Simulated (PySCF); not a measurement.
**CaCl (calcium monochloride): ROCCSD(T)/STO-6G**

What is the energy change on altering one bond length of CaCl (calcium monochloride) at ROCCSD(T)/STO-6G? The job is set up through a Python script.

The results are computed with PySCF 2.14.0.

14 further runs of the same task are left out: 14 set aside as unsound or not needed.

## Step 1: The structure to begin with

CaCl: 2 atoms, total charge 0, spin state doublet. As SMILES, `[Cl][Ca]`. The shape comes from GFN2-xTB, which is rough for such elements, and wasn't checked as a minimum.

Bond lengths: Cl1–Ca2 2.364 Å.

## Step 2: The energy at ROCCSD(T)/STO-6G

The input, job.py:

```python
from pyscf import gto, cc

mol = gto.M(
    atom='''
Cl     0.000000     0.000000     0.000000
Ca     0.000000     0.000000     2.364380
''',
    max_memory=1860,
    basis='sto-6g',
    verbose=3,
    spin=1,
)

myscf = mol.ROHF()
myscf.conv_tol = 1e-10
myscf.kernel()
if not myscf.converged:
    myscf = myscf.newton().run(myscf.mo_coeff, myscf.mo_occ)

mycc = cc.CCSD(myscf, frozen=10)
mycc.kernel()
e_t = mycc.ccsd_t()
e_final = mycc.e_tot + e_t
print('Final energy', e_final)
```

On the command line:

```bash
OMP_NUM_THREADS=1 python job.py
```

The log of the run:

```text
converged SCF energy = -1132.60526707155

WARN: RCCSD method does not support ROHF method. ROHF object is converted to UHF object and UCCSD method is called.

E(UCCSD) = -1132.619748574599  E_corr = -0.01448150305048375
UCCSD(T) correction = -0.00111166622401646
Final energy -1132.6208602408226
```

It took 0.88 s on 1 thread of Arm Neoverse V2, shared host; peak memory 0.12 GiB.

## Step 3: The distorted shape at the same level

The input, start.xyz:

```xyz
2
CaCl
Cl     0.000000     0.000000    -1.182220
Ca     0.000000     0.000000     2.364380
```

The input, input.py:

```python
from pyscf import gto, cc

mol = gto.M(
    atom='start.xyz',
    max_memory=1860,
    spin=1,
    basis='sto-6g',
    verbose=4,
    charge=0,
)

hf = mol.ROHF()
hf.conv_tol = 1e-10
hf.kernel()
if not hf.converged:
    hf = hf.newton().run(hf.mo_coeff, hf.mo_occ)

mycc = cc.CCSD(hf, frozen=10)
mycc.kernel()
e_t = mycc.ccsd_t()
e_tot = mycc.e_tot + e_t
print(f'total energy: {e_tot:.8f} hartree')
```

On the command line:

```bash
OMP_NUM_THREADS=1 python input.py
```

The log of the run:

```text
PySCF version 2.14.0

[INPUT] num. atoms = 2
[INPUT] num. electrons = 37
[INPUT] charge = 0
[INPUT] spin (= nelec alpha-beta = 2S) = 1
[INPUT] symmetry False subgroup None
[INPUT] Mole.unit = angstrom
[INPUT] Symbol           X                Y                Z      unit          X                Y                Z       unit  Magmom
[INPUT]  1 Cl     0.000000000000   0.000000000000  -1.182220000000 AA    0.000000000000   0.000000000000  -2.234072018983 Bohr   0.0
[INPUT]  2 Ca     0.000000000000   0.000000000000   2.364380000000 AA    0.000000000000   0.000000000000   4.468030654399 Bohr   0.0

nuclear repulsion = 50.7303478578921
number of shells = 12
number of NR pGTOs = 132
number of NR cGTOs = 22
basis = sto-6g
ecp = {}

******** <class 'pyscf.scf.rohf.ROHF'> ********
method = ROHF
initial guess = minao
damping factor = 0
level_shift factor = 0
DIIS = <class 'pyscf.scf.diis.CDIIS'>
diis_start_cycle = 1
diis_space = 8
diis_damp = 0
SCF conv_tol = 1e-10
SCF conv_tol_grad = None
SCF max_cycles = 50
direct_scf = True
direct_scf_tol = 1e-13
num. doubly occ = 18  num. singly occ = 1
Set gradient conv threshold to 1e-05
init E= -1131.66124422904
  HOMO = -0.177357811599591  LUMO = 0.144564498126253  gap/eV = 8.75995
cycle= 1 E= -1132.49486686613  delta_E= -0.834  |g|= 0.114  |ddm|= 1.35
  HOMO = -0.0973390084944414  LUMO = 0.12273244322544  gap/eV = 5.98845
cycle= 2 E= -1132.53010627654  delta_E= -0.0352  |g|= 0.0639  |ddm|= 1.15
  HOMO = -0.0976516507718605  LUMO = 0.158190559390934  gap/eV = 6.96182
cycle= 3 E= -1132.53737713767  delta_E= -0.00727  |g|= 0.0169  |ddm|= 0.305
  HOMO = -0.0751028134921108  LUMO = 0.164815371672962  gap/eV = 6.52851
cycle= 4 E= -1132.53859152154  delta_E= -0.00121  |g|= 0.00899  |ddm|= 0.125
  HOMO = -0.0797526499787744  LUMO = 0.162159336343474  gap/eV = 6.58276
cycle= 5 E= -1132.53894940452  delta_E= -0.000358  |g|= 0.00875  |ddm|= 0.043
  HOMO = -0.0771991021005964  LUMO = 0.159234449531938  gap/eV = 6.43368
cycle= 6 E= -1132.54005491321  delta_E= -0.00111  |g|= 0.00737  |ddm|= 0.137
  HOMO = -0.0697209922087917  LUMO = 0.143186438524867  gap/eV = 5.79351
cycle= 7 E= -1132.53236352581  delta_E= 0.00769  |g|= 0.0421  |ddm|= 0.688
  HOMO = -0.079132668305199  LUMO = 0.155334236740451  gap/eV = 6.38017
cycle= 8 E= -1132.54067368143  delta_E= -0.00831  |g|= 0.00484  |ddm|= 0.594
  HOMO = -0.0792614451887091  LUMO = 0.153793737285624  gap/eV = 6.34175
cycle= 9 E= -1132.54093950183  delta_E= -0.000266  |g|= 0.00252  |ddm|= 0.0704
  HOMO = -0.0792754316819583  LUMO = 0.153516741257129  gap/eV = 6.33460
cycle= 10 E= -1132.54097247723  delta_E= -3.3e-05  |g|= 0.00186  |ddm|= 0.0153
  HOMO = -0.0795971552593217  LUMO = 0.152896697312563  gap/eV = 6.32648
cycle= 11 E= -1132.54100808221  delta_E= -3.56e-05  |g|= 0.000185  |ddm|= 0.0349
  HOMO = -0.0795770878233617  LUMO = 0.152824307999258  gap/eV = 6.32396
cycle= 12 E= -1132.54100841022  delta_E= -3.28e-07  |g|= 1.76e-05  |ddm|= 0.00398
  HOMO = -0.0795839192283846  LUMO = 0.152831688587347  gap/eV = 6.32435
cycle= 13 E= -1132.54100841339  delta_E= -3.17e-09  |g|= 1.65e-06  |ddm|= 0.000383
  HOMO = -0.0795826433222733  LUMO = 0.152829884255601  gap/eV = 6.32427
cycle= 14 E= -1132.54100841328  delta_E= 1.13e-10  |g|= 3.81e-06  |ddm|= 0.000101
  HOMO = -0.0795822894597898  LUMO = 0.152831106498407  gap/eV = 6.32429
cycle= 15 E= -1132.54100841342  delta_E= -1.37e-10  |g|= 2.86e-07  |ddm|= 6.85e-05
  HOMO = -0.0795822529497393  LUMO = 0.152831220582738  gap/eV = 6.32429
cycle= 16 E= -1132.54100841342  delta_E=    0  |g|= 5.06e-08  |ddm|= 6.39e-06
  HOMO = -0.0795822578143531  LUMO = 0.152831211424219  gap/eV = 6.32429
Extra cycle  E= -1132.54100841342  delta_E=    0  |g|= 3.21e-08  |ddm|= 4.78e-07
converged SCF energy = -1132.54100841342

WARN: RCCSD method does not support ROHF method. ROHF object is converted to UHF object and UCCSD method is called.

******** <class 'pyscf.cc.uccsd.UCCSD'> ********
CC2 = 0
CCSD nocc = (np.int64(9), np.int64(8)), nmo = (12, 12)
frozen orbitals 10
max_cycle = 50
direct = 0
conv_tol = 1e-07
conv_tol_normt = 1e-06
diis_space = 6
diis_start_cycle = 0
diis_start_energy_diff = 1e+09
Init t2, MP2 energy = -0.0145497646420891
Init E_corr(UCCSD) = -0.0154152049562795
cycle = 1  E_corr(UCCSD) = -0.0178281615518356  dE = -0.0024129566  norm(t1,t2) = 0.0861885
cycle = 2  E_corr(UCCSD) = -0.0206908578167664  dE = -0.00286269626  norm(t1,t2) = 0.0594518
cycle = 3  E_corr(UCCSD) = -0.0234838154143569  dE = -0.0027929576  norm(t1,t2) = 0.050911
cycle = 4  E_corr(UCCSD) = -0.0277534060051328  dE = -0.00426959059  norm(t1,t2) = 0.034122
cycle = 5  E_corr(UCCSD) = -0.0278353379264865  dE = -8.19319214e-05  norm(t1,t2) = 0.0177504
cycle = 6  E_corr(UCCSD) = -0.0288750191009488  dE = -0.00103968117  norm(t1,t2) = 0.0127388
cycle = 7  E_corr(UCCSD) = -0.0295570876059949  dE = -0.000682068505  norm(t1,t2) = 0.00477132
cycle = 8  E_corr(UCCSD) = -0.0292933827753883  dE = 0.000263704831  norm(t1,t2) = 0.00172778
cycle = 9  E_corr(UCCSD) = -0.0293670044317565  dE = -7.36216564e-05  norm(t1,t2) = 0.000548467
cycle = 10  E_corr(UCCSD) = -0.0293599653959135  dE = 7.03903584e-06  norm(t1,t2) = 0.000264337
cycle = 11  E_corr(UCCSD) = -0.0293592159179081  dE = 7.49478005e-07  norm(t1,t2) = 0.000113897
cycle = 12  E_corr(UCCSD) = -0.0293567951853095  dE = 2.4207326e-06  norm(t1,t2) = 5.27819e-05
cycle = 13  E_corr(UCCSD) = -0.0293566483775474  dE = 1.46807762e-07  norm(t1,t2) = 1.68137e-05
cycle = 14  E_corr(UCCSD) = -0.0293568882202086  dE = -2.39842661e-07  norm(t1,t2) = 8.64081e-06
cycle = 15  E_corr(UCCSD) = -0.0293569818057107  dE = -9.35855021e-08  norm(t1,t2) = 5.10696e-06
cycle = 16  E_corr(UCCSD) = -0.02935708220698  dE = -1.00401269e-07  norm(t1,t2) = 2.58671e-06
cycle = 17  E_corr(UCCSD) = -0.0293571365796026  dE = -5.43726225e-08  norm(t1,t2) = 1.24113e-06
cycle = 18  E_corr(UCCSD) = -0.029357161756488  dE = -2.51768855e-08  norm(t1,t2) = 6.54281e-07
UCCSD converged
E(UCCSD) = -1132.570365575172  E_corr = -0.02935716175648803
UCCSD(T) correction = -0.00209481064217652
total energy: -1132.57246039 hartree
```

Run time: 0.9 s. Hardware: 1 thread of Arm Neoverse V2, shared host; peak memory 0.12 GiB.

## Step 4: What came out

At ROCCSD(T)/STO-6G, 10 core orbitals frozen:

| quantity | value |
| --- | --- |
| first shape: total energy | -1132.62086 Eh |
| first shape: dipole moment (Hartree–Fock density) | 4.90 D |
| first shape: correlation energy (10 core orbitals frozen) | -15.6 mEh |
| first shape: (T) correction | -1.11 mEh |
| first shape: ⟨S²⟩ of the reference determinant | 0.750 |
| first shape: T1 diagnostic | 0.013 |
| distorted shape: total energy | -1132.57246 Eh |
| distorted shape: dipole moment (Hartree–Fock density) | 9.60 D |
| distorted shape: correlation energy (10 core orbitals frozen) | -31.5 mEh |
| distorted shape: (T) correction | -2.09 mEh |
| distorted shape: ⟨S²⟩ of the reference determinant | 0.750 |
| distorted shape: T1 diagnostic | 0.070 |
| energy change with the Cl1–Ca2 bond stretched from 2.364 to 3.547 Å | 1.317 eV |

What this shows: With the Cl1–Ca2 bond stretched from 2.364 to 3.547 Å the energy rises by 1.32 eV (127 kJ/mol). The first shape isn't relaxed at this level, so the change isn't measured from a minimum. The minimal basis adds a large error of its own. The triples (first shape) make up 7.1 % of the correlation energy. The T1 diagnostic (distorted shape) of 0.070 is above the customary mark for such species, so a single reference may not serve. The triples (distorted shape) make up 6.7 % of the correlation energy.
